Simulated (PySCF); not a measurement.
# C₂H₅BrS₂Si: electronic excitations at several levels of theory, part 2 of 2

PySCF 2.14.0. Atoms count from 0.

## 9. Ultraviolet spectrum: PBE0/6-31G*

The job: settings as JSON, then the geometry in Å.

```
{"job": {"kind": "uv", "xc": "PBE0", "basis": "6-31G*"}, "charge": 0, "multiplicity": 1}
Br     3.251705    -0.711443     1.056390
Si     1.795942    -0.568737    -0.628040
S      0.474071     1.102034    -0.522417
C     -0.890256     0.134431     0.228260
C     -1.102600    -1.167395    -0.514393
S      0.413316    -2.199489    -0.532319
H      2.624868    -0.496996    -1.856712
H     -1.785383     0.771448     0.159974
H     -0.670269    -0.044281     1.291662
H     -1.421077    -0.980133    -1.550468
H     -1.870853    -1.777950    -0.014259
```

With the program's defaults for keys left out, this is: TDDFT PBE0/6-31G*, vertical, gas phase, core orbitals frozen in the response.

The log of the run:

```text
coarse grid: 49096 points
cycle   1  E = -3738.1759384556  dE = -3.731e-01  |g| = 3.043e-01  |ddm| = 3.425e+00
cycle   2  E = -3738.1696926004  dE =  6.246e-03  |g| = 3.397e-01  |ddm| = 1.046e+00
cycle   3  E = -3738.2078979897  dE = -3.821e-02  |g| = 5.200e-02  |ddm| = 5.912e-01
cycle   4  E = -3738.2086230479  dE = -7.251e-04  |g| = 1.139e-02  |ddm| = 8.760e-02
cycle   5  E = -3738.2086588476  dE = -3.580e-05  |g| = 5.446e-03  |ddm| = 2.393e-02
cycle   6  E = -3738.2086666377  dE = -7.790e-06  |g| = 1.432e-03  |ddm| = 7.337e-03
final grid: 97768 points
cycle   7  E = -3738.2087130944  dE =  4.558e-07  |g| = 1.976e-03  |ddm| = 3.596e-03
cycle   8  E = -3738.2087119234  dE =  1.171e-06  |g| = 2.851e-03  |ddm| = 5.112e-03
cycle   9  E = -3738.2087141279  dE = -2.204e-06  |g| = 1.248e-04  |ddm| = 3.086e-03
cycle  10  E = -3738.2087141314  dE = -3.529e-09  |g| = 1.452e-05  |ddm| = 1.667e-04
cycle  11  E = -3738.2087141314  dE = -5.457e-11  |g| = 3.861e-06  |ddm| = 2.811e-05
converged SCF energy = -3738.2087141314

Static polarisability (au): isotropic 89.679, principal 71.738 87.004 110.297

Singlet excitations
state   eV       nm        f      main configurations
  1   5.3156    233.2   0.00062   H->L 0.97
  2   5.6326    220.1   0.00519   H-1->L 0.90
  3   5.8479    212.0   0.01814   H->L+1 0.80, H->L+2 0.08
  4   6.0775    204.0   0.01432   H->L+2 0.87
  5   6.1980    200.0   0.01202   H-1->L+1 0.71, H-1->L+2 0.22
  6   6.3721    194.6   0.04208   H-1->L+2 0.70, H-1->L+1 0.21
  7   6.7556    183.5   0.01231   H-2->L+1 0.74, H-2->L 0.20
  8   6.8488    181.0   0.01741   H-3->L+1 0.71, H-3->L 0.16
  9   6.8982    179.7   0.00523   H-3->L 0.39, H-2->L 0.24, H-2->L+1 0.13
 10   7.0037    177.0   0.01819   H-2->L 0.40, H-3->L 0.27, H-2->L+1 0.11

Triplet excitations (Tamm-Dancoff, eV): 4.9185 5.2060 5.3838 5.5201
```

Wall time 28 s (1 thread of Arm Neoverse N1, shared host); peak memory 0.63 GiB.

In short: HOMO -7.24 eV, LUMO -0.41 eV; lowest singlet 5.32 eV.

## 10. TDDFT and polarisability: PBE0/def2-SVP

The job, as its differences from that of step 9:

```diff
@@ -1,2 +1,2 @@
-{"job": {"kind": "uv", "xc": "PBE0", "basis": "6-31G*"}, "charge": 0, "multiplicity": 1}
+{"job": {"kind": "uv", "xc": "PBE0", "basis": "def2-SVP"}, "charge": 0, "multiplicity": 1}
 Br     3.251705    -0.711443     1.056390
```

With the program's defaults for keys left out, this is: TDDFT PBE0/def2-SVP, vertical, gas phase, core orbitals frozen in the response.

The log of the run:

```text
coarse grid: 49096 points
cycle   1  E = -3737.8357112966  dE = -4.421e-01  |g| = 2.952e-01  |ddm| = 3.595e+00
cycle   2  E = -3737.8279377169  dE =  7.774e-03  |g| = 3.371e-01  |ddm| = 9.550e-01
cycle   3  E = -3737.8637081927  dE = -3.577e-02  |g| = 5.320e-02  |ddm| = 5.390e-01
cycle   4  E = -3737.8644748659  dE = -7.667e-04  |g| = 1.139e-02  |ddm| = 9.128e-02
cycle   5  E = -3737.8645092482  dE = -3.438e-05  |g| = 4.875e-03  |ddm| = 2.455e-02
cycle   6  E = -3737.8645155114  dE = -6.263e-06  |g| = 1.451e-03  |ddm| = 7.048e-03
final grid: 97768 points
cycle   7  E = -3737.8645171437  dE =  5.707e-07  |g| = 2.073e-03  |ddm| = 4.063e-03
cycle   8  E = -3737.8645156430  dE =  1.501e-06  |g| = 3.108e-03  |ddm| = 5.377e-03
cycle   9  E = -3737.8645183024  dE = -2.659e-06  |g| = 1.029e-04  |ddm| = 3.333e-03
cycle  10  E = -3737.8645183049  dE = -2.453e-09  |g| = 1.514e-05  |ddm| = 1.581e-04
cycle  11  E = -3737.8645183049  dE = -5.912e-11  |g| = 3.911e-06  |ddm| = 2.571e-05
converged SCF energy = -3737.8645183049

Static polarisability (au): isotropic 87.687, principal 71.269 82.268 109.523

Singlet excitations
state   eV       nm        f      main configurations
  1   5.4475    227.6   0.00101   H->L 0.95
  2   5.7626    215.2   0.00121   H-1->L 0.89
  3   6.0018    206.6   0.01033   H->L+1 0.79, H->L+2 0.08
  4   6.2317    199.0   0.01003   H->L+2 0.85
  5   6.3359    195.7   0.00719   H-1->L+1 0.64, H-1->L+2 0.24
  6   6.5360    189.7   0.03473   H-1->L+2 0.65, H-1->L+1 0.23
  7   6.9331    178.8   0.00776   H-2->L+1 0.35, H-3->L 0.32, H-2->L 0.24
  8   6.9500    178.4   0.00446   H-2->L+1 0.58, H-3->L 0.18, H-3->L+1 0.11
  9   7.0404    176.1   0.00909   H-3->L+1 0.61, H-3->L+2 0.12, H-2->L+2 0.10
 10   7.0763    175.2   0.01863   H-2->L 0.46, H-3->L 0.31

Triplet excitations (Tamm-Dancoff, eV): 5.0329 5.3201 5.5356 5.6573
```

It took 32 s on 1 thread of Arm Neoverse N1, shared host; peak memory 0.68 GiB.

In short: HOMO -7.20 eV, LUMO -0.24 eV; lowest singlet 5.45 eV.

## 11. Ultraviolet spectrum: PBE0/def2-TZVP

The job, as its differences from that of step 10:

```diff
@@ -1,2 +1,2 @@
-{"job": {"kind": "uv", "xc": "PBE0", "basis": "def2-SVP"}, "charge": 0, "multiplicity": 1}
+{"job": {"kind": "uv", "xc": "PBE0", "basis": "def2-TZVP"}, "charge": 0, "multiplicity": 1}
 Br     3.251705    -0.711443     1.056390
```

With the program's defaults for keys left out, this is: TDDFT PBE0/def2-TZVP, vertical, gas phase, core orbitals frozen in the response.

The log of the run:

```text
coarse grid: 49096 points
cycle   1  E = -3738.6145429524  dE = -4.131e-01  |g| = 3.817e-01  |ddm| = 2.776e+00
cycle   2  E = -3738.6146995079  dE = -1.566e-04  |g| = 3.376e-01  |ddm| = 6.412e-01
cycle   3  E = -3738.6397410445  dE = -2.504e-02  |g| = 9.918e-02  |ddm| = 3.603e-01
cycle   4  E = -3738.6422661446  dE = -2.525e-03  |g| = 2.178e-02  |ddm| = 1.042e-01
cycle   5  E = -3738.6423827873  dE = -1.166e-04  |g| = 6.853e-03  |ddm| = 2.600e-02
cycle   6  E = -3738.6423939334  dE = -1.115e-05  |g| = 2.003e-03  |ddm| = 7.871e-03
cycle   7  E = -3738.6423948742  dE = -9.408e-07  |g| = 6.533e-04  |ddm| = 1.665e-03
final grid: 97768 points
cycle   8  E = -3738.6424290953  dE =  4.360e-08  |g| = 9.617e-04  |ddm| = 3.152e-03
cycle   9  E = -3738.6424287431  dE =  3.523e-07  |g| = 1.495e-03  |ddm| = 1.850e-03
cycle  10  E = -3738.6424293450  dE = -6.019e-07  |g| = 8.649e-05  |ddm| = 1.074e-03
cycle  11  E = -3738.6424293469  dE = -1.934e-09  |g| = 1.039e-05  |ddm| = 9.110e-05
cycle  12  E = -3738.6424293469  dE =  1.091e-11  |g| = 5.097e-06  |ddm| = 1.300e-05
converged SCF energy = -3738.6424293469

Static polarisability (au): isotropic 102.138, principal 83.639 99.581 123.195

Singlet excitations
state   eV       nm        f      main configurations
  1   5.1559    240.5   0.00130   H->L 0.96
  2   5.4474    227.6   0.00186   H-1->L 0.92
  3   5.8353    212.5   0.01592   H->L+1 0.85
  4   6.0571    204.7   0.01816   H->L+2 0.88
  5   6.1683    201.0   0.01045   H-1->L+1 0.71, H-1->L+2 0.20
  6   6.3331    195.8   0.03520   H-1->L+2 0.71, H-1->L+1 0.19
  7   6.6860    185.4   0.00623   H-3->L 0.69, H-2->L 0.15
  8   6.7458    183.8   0.01529   H-2->L 0.40, H-2->L+1 0.38, H-3->L 0.09
  9   6.8296    181.5   0.01628   H-2->L+1 0.57, H-2->L 0.25
 10   6.8572    180.8   0.01112   H-3->L+1 0.75, H-2->L 0.09

Triplet excitations (Tamm-Dancoff, eV): 4.7583 5.0183 5.3626 5.4809
```

Run time: 85 s. Hardware: 1 thread of Arm Neoverse N1, shared host; peak memory 1 GiB.

In short: HOMO -7.24 eV, LUMO -0.58 eV; lowest singlet 5.16 eV.

## 12. TDDFT and polarisability: PBE0/aug-cc-pVDZ

The job, as its differences from that of step 11:

```diff
@@ -1,2 +1,2 @@
-{"job": {"kind": "uv", "xc": "PBE0", "basis": "def2-TZVP"}, "charge": 0, "multiplicity": 1}
+{"job": {"kind": "uv", "xc": "PBE0", "basis": "aug-cc-pVDZ"}, "charge": 0, "multiplicity": 1}
 Br     3.251705    -0.711443     1.056390
```

Method: TDDFT PBE0/aug-cc-pVDZ, vertical, gas phase, core orbitals frozen in the response.

The log of the run:

```text
coarse grid: 49096 points
cycle   1  E = -3738.5404592116  dE = -3.377e-01  |g| = 2.791e-01  |ddm| = 6.831e+00
cycle   2  E = -3738.5350340144  dE =  5.425e-03  |g| = 3.180e-01  |ddm| = 1.669e+00
cycle   3  E = -3738.5667592984  dE = -3.173e-02  |g| = 5.084e-02  |ddm| = 8.549e-01
cycle   4  E = -3738.5675632862  dE = -8.040e-04  |g| = 1.673e-02  |ddm| = 1.430e-01
cycle   5  E = -3738.5676505531  dE = -8.727e-05  |g| = 4.615e-03  |ddm| = 4.503e-02
cycle   6  E = -3738.5676558397  dE = -5.287e-06  |g| = 1.518e-03  |ddm| = 1.226e-02
final grid: 97768 points
cycle   7  E = -3738.5676887388  dE =  7.940e-07  |g| = 2.348e-03  |ddm| = 1.106e-02
cycle   8  E = -3738.5676864601  dE =  2.279e-06  |g| = 3.688e-03  |ddm| = 1.113e-02
cycle   9  E = -3738.5676902654  dE = -3.805e-06  |g| = 1.031e-04  |ddm| = 6.696e-03
cycle  10  E = -3738.5676902688  dE = -3.405e-09  |g| = 1.623e-05  |ddm| = 2.727e-04
cycle  11  E = -3738.5676902689  dE = -5.730e-11  |g| = 5.633e-06  |ddm| = 4.789e-05
converged SCF energy = -3738.5676902689

Static polarisability (au): isotropic 109.602, principal 91.866 107.168 129.772

Singlet excitations
state   eV       nm        f      main configurations
  1   5.1644    240.1   0.00228   H->L 0.91
  2   5.4495    227.5   0.00382   H-1->L 0.85
  3   5.6940    217.7   0.01727   H->L+1 0.87
  4   5.9444    208.6   0.02472   H->L+2 0.89
  5   6.0249    205.8   0.01375   H-1->L+1 0.79, H-1->L+2 0.10
  6   6.1690    201.0   0.02853   H-1->L+2 0.63, H->L+3 0.19, H-1->L+1 0.09
  7   6.3194    196.2   0.00664   H->L+3 0.71, H-1->L+2 0.20
  8   6.5698    188.7   0.02637   H-1->L+3 0.87
  9   6.6006    187.8   0.01145   H-2->L+1 0.69, H-2->L 0.15, H->L+4 0.08
 10   6.6204    187.3   0.01203   H->L+4 0.75, H-2->L+1 0.08

Triplet excitations (Tamm-Dancoff, eV): 4.8149 5.0742 5.2632 5.3934
```

Run time: 67 s. Hardware: 1 thread of Arm Neoverse N1, shared host; peak memory 0.87 GiB.

In short: HOMO -7.27 eV, LUMO -0.72 eV; lowest singlet 5.16 eV.

## 13. Side by side: electronic excitations

Excitations and ground-state properties, with basis size and wall time:

```
                run  lowest singlet (eV)  brightest (eV)      f  gap (eV)  α (Å³)  μ (D)  functions     time
    B3LYP/def2-SVPD                 5.06            6.07  0.026      6.19   16.37   2.70        199  4.7 min
     PBE0/def2-SVPD                 5.17            6.24  0.034      6.62   16.19   2.76        199  4.8 min
BHandHLYP/def2-SVPD                 5.54            6.49  0.045      8.55   15.74   2.74        199  3.5 min
CAM-B3LYP/def2-SVPD                 5.35            6.28  0.044      8.90   16.01   2.70        199  6.1 min
  wB97X-D/def2-SVPD                 5.38            6.65  0.041     10.15   15.94   2.74        199  5.8 min
  LC-wPBE/def2-SVPD                 5.60            6.75  0.053     11.33   15.54   2.72        199  6.8 min
        PBE0/6-31G*                 5.32            6.37  0.042      6.83   13.29   2.80        124     28 s
      PBE0/def2-SVP                 5.45            6.54  0.035      6.95   12.99   2.61        139     32 s
     PBE0/def2-TZVP                 5.16            6.33  0.035      6.67   15.14   2.74        251     85 s
   PBE0/aug-cc-pVDZ                 5.16            6.17  0.029      6.55   16.24   2.78        208     67 s
```

## 14. What came out

What follows sums up all 2 parts.

| quantity | value |
| --- | --- |
| point group | C1 |
| rotational constants (main isotopes) | 2.12, 0.80, 0.66 GHz |
| lowest singlet (B3LYP/def2-SVPD) | 5.06 eV (245 nm), f = 0.002 |
| brightest single state of those computed | state 6, 6.07 eV, f = 0.026 |
| lowest triplet | 4.76 eV |
| vertical ionisation energy (ΔSCF) | 9.02 eV |
| range of the lowest singlet | 5.06 to 5.60 eV |

**Reading.** Single values in the summary come from the first run of each kind that ended normally (B3LYP/def2-SVPD), which need not be the best level. Over 12 steps the energy fell by 0.088 eV; of the close pairs, S2–C3 changed most, 1.784 to 1.833 Å. No frequency check was run at this level, so the end point may be a saddle. The lowest singlet, at 5.06 eV, is HOMO→LUMO 0.97 and is weak; of the 10 states computed, the strongest absorption comes from state 6 at 6.07 eV. The lowest triplet lies 0.31 eV below the lowest singlet (triplets in Tamm-Dancoff, singlets in full TDDFT). ΔSCF puts the ionisation energy at 9.02 eV, 1.97 eV above −ε(HOMO). The lowest singlet runs from 5.06 eV (B3LYP/def2-SVPD) to 5.60 eV (LC-wPBE/def2-SVPD), while the orbital gap spans 6.19 to 11.33 eV. The lowest state need not be the same one in every run.
